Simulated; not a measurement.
# Sc6TlIn: one candidate structure

Where does Sc6TlIn go from the start given, ZrTiF6 type (Fm-3m, No. 225)?

Computed with an electronic-structure code (DFT PBE, scalar-relativistic, plane waves, PAW, unless a step's input says otherwise).

## 1. The system as given

It takes space group Fm-3m (No. 225, cubic). Conventional cell: a = 9.696 Å, b = 9.696 Å, c = 9.696 Å, α = 90.00°, β = 90.00°, γ = 90.00°. Around Sc (site symmetry 4mm) lie 1 Tl at 2.36 Å and 1 In at 2.49 Å. Around Tl (site symmetry m-3m) lie 6 Sc at 2.36 Å. Around In (site symmetry m-3m) lie 6 Sc at 2.49 Å.

Coordinates:

```
CELL_PARAMETERS angstrom
0.00000 4.84809 4.84809
4.84809 0.00000 4.84809
4.84809 4.84809 0.00000
ATOMIC_POSITIONS crystal
Sc 0.24318 0.24318 0.75682
Sc 0.75682 0.75682 0.24318
Sc 0.75682 0.24318 0.24318
Sc 0.24318 0.75682 0.75682
Sc 0.24318 0.75682 0.24318
Sc 0.75682 0.24318 0.75682
Tl 0.00000 0.00000 0.00000
In 0.50000 0.50000 0.50000
```

## 2. Quick check of gap, pressure and forces

Input file input.yaml:

```yaml
crystal:
  lattice:
    - [0.0, 4.8480873879, 4.8480873879]
    - [4.8480873879, 0.0, 4.8480873879]
    - [4.8480873879, 4.8480873879, 0.0]
  atoms:
    - { symbol: Sc, position: [0.24318, 0.24318, 0.75682] }
    - { symbol: Sc, position: [0.75682, 0.75682, 0.24318] }
    - { symbol: Sc, position: [0.75682, 0.24318, 0.24318] }
    - { symbol: Sc, position: [0.24318, 0.75682, 0.75682] }
    - { symbol: Sc, position: [0.24318, 0.75682, 0.24318] }
    - { symbol: Sc, position: [0.75682, 0.24318, 0.75682] }
    - { symbol: Tl, position: [0.0, 0.0, 0.0] }
    - { symbol: In, position: [0.5, 0.5, 0.5] }
basis:
  ecutwfc: 420
kpoints:
  mp_grid: { grid: [4, 4, 4] }
hamiltonian:
  xc: pbe
scf:
  occupations: { method: gaussian, width: 0.1 }
  lower_state_search: "off"
output:
  forces: true
  stress: true
  eigenvalues: true
```

Launch:

```
dft run input.yaml --threads 1 --pin off --max-ram 2560MiB --backend cpu --events-out ev --progress --plain --runs-dir out
```

What it wrote, cut to the lines that bear on the results:

```text
Warning: RAYON_NUM_THREADS=1 ignored (pool sized by the plan → 1); use --threads N
[...]
Pseudopotentials: kind: paw
Pseudopotential: Sc, paw, valence charge 11, recommended cutoff 420 eV (normal), Sc.paw
Pseudopotential: Tl, paw, valence charge 13, recommended cutoff 420 eV (normal), Tl.paw
Pseudopotential: In, paw, valence charge 13, recommended cutoff 420 eV (normal), In.paw
Functional definition: PBE
[...]
Crystal: 8 atoms, lattice volume = 227.898 Å³
Basis set: ecut = 420 eV, 4477 PW (Γ), exchange–correlation on 96×96×96 points (8 copies of the dense FFT grid, shifted against one another)
Bands: 56, of which v1, the nominal top of the filled ones, is band 46 counted from 1 (45 counted from 0)
[...]
Entropy (-TS):   -0.078343 eV (-9.793 meV/atom)
Fermi energy:    8.255791 eV
[...]
--- Forces (eV/Å), atoms counted from 1 ---
  atom   1  Sc    -0.00000000     0.00000000     3.03071502
  atom   2  Sc     0.00000000    -0.00000000    -3.03071502
  atom   3  Sc     3.03071502     0.00000000     0.00000000
  atom   4  Sc    -3.03071502    -0.00000000     0.00000000
  atom   5  Sc    -0.00000000     3.03071502     0.00000000
  atom   6  Sc     0.00000000    -3.03071502     0.00000000
  atom   7  Tl     0.00000000    -0.00000000     0.00000000
  atom   8  In     0.00000000    -0.00000000     0.00000000
[...]
--- Stress (GPa, compression-positive) ---
       27.000912      -0.000000       0.000000
       -0.000000      27.000912       0.000000
        0.000000      -0.000000      27.000912
  P = ⅓ Tr σ = 27.0009 GPa (270.009 kbar)
--- Band table (eV; the first three rows and the last of 8) ---
[...]
```

It took 9.4 s on 1 thread of Arm Neoverse V1, shared host; peak memory 0.51 GiB.

The probe gives pressure 27.0 GPa, largest force 3.03 eV/Å, gap on this mesh none (metal). Stress or forces are large, so a loose relaxation on a coarse mesh comes first.

(Continued in part 2 of 3.)
